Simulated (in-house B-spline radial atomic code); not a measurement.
**Og⁷⁹⁺: ionisation energy by several methods**

Wanted: one ionisation energy, Og⁷⁹⁺ to configuration [Kr] 4d2, up the ladder of functionals.

Program: in-house B-spline radial atomic code version 1. Level of theory: scalar-relativistic (X2C), several functionals, spin-polarised, exact exchange averaged over the configuration; spherical all-electron atom at the radial basis limit. These are calculated values, not measurements, unless marked.

## Step 1: Starting point

| Item | Value |
| --- | --- |
| element | oganesson (Z = 118) |
| charge | +79 |
| electrons | 39 |
| configuration | [Kr] 4d3 |
| nucleus | Fermi, rms radius 6.135 fm |

Outer shells as boxes (Hund's rule):

[Kr] 4d3
```
[Kr] core
4d [↑ ][↑ ][↑ ][  ][  ]
```

Where spins are not typed, each open shell is filled with up spins first.

The configuration is taken from the isoelectronic series, and need not be the lowest at this charge.

## Step 2: PBE0, a global hybrid

Settings, as recorded:

```ini
Z = 118
electrons = 39.0
configuration = [Kr] 4d3
hamiltonian = x2c
method = pbe0
spin_polarised = True
nucleus = fermi
rms_radius = 6.1351936736526005
mass_number = 295
atomic_mass = 295.216178
speed_of_light = 137.035999084
exact_exchange = averaged over the configuration
```

Command:

```
$ python run_scf.py task.json out
```

The settings of every run stand in task.json; they run in order.

From the run's result record (rounded, not every field):

```text
status: converged
scf [iteration, energy, orbital gradient]:
  - [1, -48086.2298695, 21.2]
  - [2, -48292.9016943, 2.24]
  - [3, -48295.7736895, 0.984]
  - [4, -48296.3189579, 0.43]
  - [5, -48296.443436, 0.0542]
  - [6, -48296.4457013, 0.000306]
  - [7, -48296.4457014, 1.87e-06]
  - [8, -48296.4457014, 1.73e-08]
energy [hartree]: {"total": -48296.4457014, "kinetic": 76589.3120407, "nuclear": -131591.459273, "coulomb": 7277.23753251, "exact_exchange": -138.884981911, "xc": -432.651019787}
orbitals [hartree, bohr; first row names the columns]:
  - ["name", "occ", "eps", "<r>", "<r^2>", "<1/r>", "r_max"]
  - ["1s up", 1.0, -8338.941, 0.0077219, 9.3256e-05, 279.34, 0.0033381]
  - ["1s down", 1.0, -8338.9371, 0.0077219, 9.3255e-05, 279.34, 0.0033381]
  - ["2s up", 1.0, -1904.2097, 0.035694, 0.0015895, 71.455, 0.030367]
  - ["2s down", 1.0, -1903.937, 0.03569, 0.0015893, 71.466, 0.030365]
  - ["2p up", 3.0, -1453.1716, 0.037309, 0.0017381, 35.79, 0.028161]
  - ["2p down", 3.0, -1452.8745, 0.037304, 0.0017377, 35.795, 0.028157]
  - ["3s up", 1.0, -657.61716, 0.095622, 0.010647, 23.56, 0.089672]
  - ["3s down", 1.0, -657.4568, 0.095619, 0.010645, 23.554, 0.089684]
  - ["3p up", 3.0, -536.16888, 0.10521, 0.01298, 14.326, 0.098364]
  - ["3p down", 3.0, -536.00233, 0.10517, 0.01297, 14.329, 0.098368]
  - ["3d up", 5.0, -462.37783, 0.09907, 0.01142, 12.048, 0.082574]
  - ["3d down", 5.0, -462.08357, 0.099067, 0.011417, 12.046, 0.082622]
  - ["4s up", 1.0, -310.38117, 0.19494, 0.043128, 10.321, 0.1932]
  - ["4s down", 1.0, -309.60827, 0.19488, 0.043109, 10.329, 0.1931]
  - ["4p up", 3.0, -266.43856, 0.21452, 0.05247, 7.1204, 0.21409]
  - ["4p down", 3.0, -265.60304, 0.21461, 0.052517, 7.1151, 0.21405]
  - ["4d up", 3.0, -237.34064, 0.2167, 0.05393, 6.2062, 0.21413]
sum_r [bohr^k]: {"-1": 1251.873, "1": 4.451035, "2": 0.7901088}
radius_at_0.001 [bohr]: 0.6153
radius_enclosing_fraction [bohr]: {"0.5": 0.09358, "0.9": 0.2408, "0.99": 0.35}
slater [hartree]:
  F0(4p up,4p up): 4.1823
  F2(4p up,4p up): 2.1218
  F0(4p up,4p down): 4.1814
  F2(4p up,4p down): 2.1214
  F0(4p up,4d up): 4.1518
  F2(4p up,4d up): 2.0795
  G1(4p up,4d up): 2.5921
  G3(4p up,4d up): 1.6577
  F0(4p down,4p down): 4.1804
  F2(4p down,4p down): 2.121
  F0(4p down,4d up): 4.1509
  F2(4p down,4d up): 2.0791
  F0(4d up,4d up): 4.1401
  F2(4d up,4d up): 2.0761
  F4(4d up,4d up): 1.4156
ionisation_energy [hartree]: 238.780054
```

Wall time 0.82 s (1 thread, shared host).

The run also solves the next ion with the same method; the record keeps the difference, ionisation_energy. radius_at_0.001 is where the density falls to 0.001 electrons per bohr³.

Radial density 4πr²n(r) and radial functions P(r) = rR(r):

```
r (bohr)      4πr²n  4p down    4d up
0.000848      148.4   0.0536   0.0003
 0.00121      180.4   0.0822   0.0006
 0.00173      209.9   0.1269   0.0014
 0.00248      230.2   0.1968   0.0032
 0.00355      233.1   0.3030   0.0077
 0.00507      214.0   0.4584   0.0182
 0.00725      180.1   0.6732   0.0427
  0.0104      158.0   0.9374   0.0989
  0.0148      179.4   1.1767   0.2159
  0.0212      234.7   1.2388   0.4487
  0.0303      246.8   0.8657   0.8394
  0.0434      192.1  -0.1110   1.3443
  0.0620      195.4  -1.2975   1.6441
  0.0887      224.9  -1.5112   1.1238
   0.127      127.6   0.1719  -0.5362
   0.181      84.78   2.2506  -2.2157
   0.259      51.80   2.2067  -2.1692
   0.371      5.920   0.7509  -0.8345
   0.530    0.07073   0.0767  -0.1058
   0.758  3.888e-05   0.0015  -0.0029
```

On the record's full grid the radial density has clear maxima near r = 0.0030, 0.025, 0.089 bohr.

## Step 3: HSE06, a range-separated hybrid

Settings: those of step 2 with these lines changed.

```diff
@@ -4,3 +4,3 @@
 hamiltonian = x2c
-method = pbe0
+method = hse06
 spin_polarised = True
```

Result record:

```text
status: converged
iterations: 8
energy [hartree]: {"total": -48296.5814725, "kinetic": 76590.6970693, "nuclear": -131592.734331, "coulomb": 7277.15453211, "exact_exchange": -138.30453359, "xc": -433.394209324}
orbitals [hartree, bohr; first row names the columns]:
  - ["name", "occ", "eps", "<r>"]
  - ["1s up", 1.0, -8339.2704, 0.0077215]
  - ["1s down", 1.0, -8339.2677, 0.0077214]
  - ["2s up", 1.0, -1904.1983, 0.035692]
  - ["2s down", 1.0, -1903.9255, 0.035689]
  - ["2p up", 3.0, -1453.0947, 0.037309]
  - ["2p down", 3.0, -1452.7975, 0.037304]
  - ["3s up", 1.0, -657.60968, 0.095616]
  - ["3s down", 1.0, -657.45659, 0.095615]
  - ["3p up", 3.0, -536.13832, 0.1052]
  - ["3p down", 3.0, -535.98156, 0.10517]
  - ["3d up", 5.0, -462.33629, 0.099069]
  - ["3d down", 5.0, -462.04561, 0.099068]
  - ["4s up", 1.0, -310.35824, 0.19496]
  - ["4s down", 1.0, -309.57082, 0.1949]
  - ["4p up", 3.0, -266.41986, 0.21453]
  - ["4p down", 3.0, -265.56983, 0.21463]
  - ["4d up", 3.0, -237.31252, 0.21672]
sum_r [bohr^k]: {"-1": 1251.889, "1": 4.451162, "2": 0.7901652}
ionisation_energy [hartree]: 238.765879
```

Run time: 1.1 s. Hardware: 1 thread, shared host.

## Step 4: ωB97X, a range-separated hybrid

Settings: those of step 3 with these lines changed.

```diff
@@ -4,3 +4,3 @@
 hamiltonian = x2c
-method = hse06
+method = wb97x
 spin_polarised = True
```

Result record:

```text
status: converged
iterations: 8
energy [hartree]: {"total": -48302.2631985, "kinetic": 76614.6315771, "nuclear": -131617.301272, "coulomb": 7277.91330707, "exact_exchange": -92.9628253517, "xc": -484.543985404}
orbitals [hartree, bohr; first row names the columns]:
  - ["name", "occ", "eps", "<r>"]
  - ["1s up", 1.0, -8334.2689, 0.007722]
  - ["1s down", 1.0, -8334.2664, 0.007722]
  - ["2s up", 1.0, -1902.6418, 0.035694]
  - ["2s down", 1.0, -1902.3888, 0.035691]
  - ["2p up", 3.0, -1451.9322, 0.03731]
  - ["2p down", 3.0, -1451.6645, 0.037306]
  - ["3s up", 1.0, -656.92012, 0.095625]
  - ["3s down", 1.0, -656.7786, 0.095624]
  - ["3p up", 3.0, -535.6374, 0.10522]
  - ["3p down", 3.0, -535.49314, 0.10519]
  - ["3d up", 5.0, -462.03767, 0.099072]
  - ["3d down", 5.0, -461.77825, 0.099069]
  - ["4s up", 1.0, -310.20379, 0.19491]
  - ["4s down", 1.0, -309.49479, 0.19485]
  - ["4p up", 3.0, -266.34829, 0.21443]
  - ["4p down", 3.0, -265.59491, 0.21448]
  - ["4d up", 3.0, -237.31954, 0.21653]
sum_r [bohr^k]: {"-1": 1252.194, "1": 4.449975, "2": 0.7894712}
ionisation_energy [hartree]: 238.801491
```

Wall time 1.1 s (1 thread, shared host).

## Step 5: The ladder

| method | rung | total energy (hartree) | ΔSCF (eV) | −ε highest (eV) |
| --- | --- | --- | --- | --- |
| PBE0 | global hybrid | -48296.4457 | 6497.54 | 6458.37 (4d up) |
| HSE06 | range-separated hybrid | -48296.5815 | 6497.15 | 6457.60 (4d up) |
| ωB97X | range-separated hybrid | -48302.2632 | 6498.12 | 6457.79 (4d up) |

**Reading.** For the ionisation energy the methods span 0.97 eV, from HSE06 (6497.15 eV) to ωB97X (6498.12 eV), which is 0.015 % of the mean. No tabulated value is at hand. Relativistic terms that a run leaves out are large in so heavy an atom.

Cost against accuracy (CPU time on one thread of a shared host; * marks runs that also wrote radial tables):

| method | CPU time |
| --- | --- |
| PBE0* | 0.82 s |
| HSE06 | 1.1 s |
| ωB97X | 1.1 s |
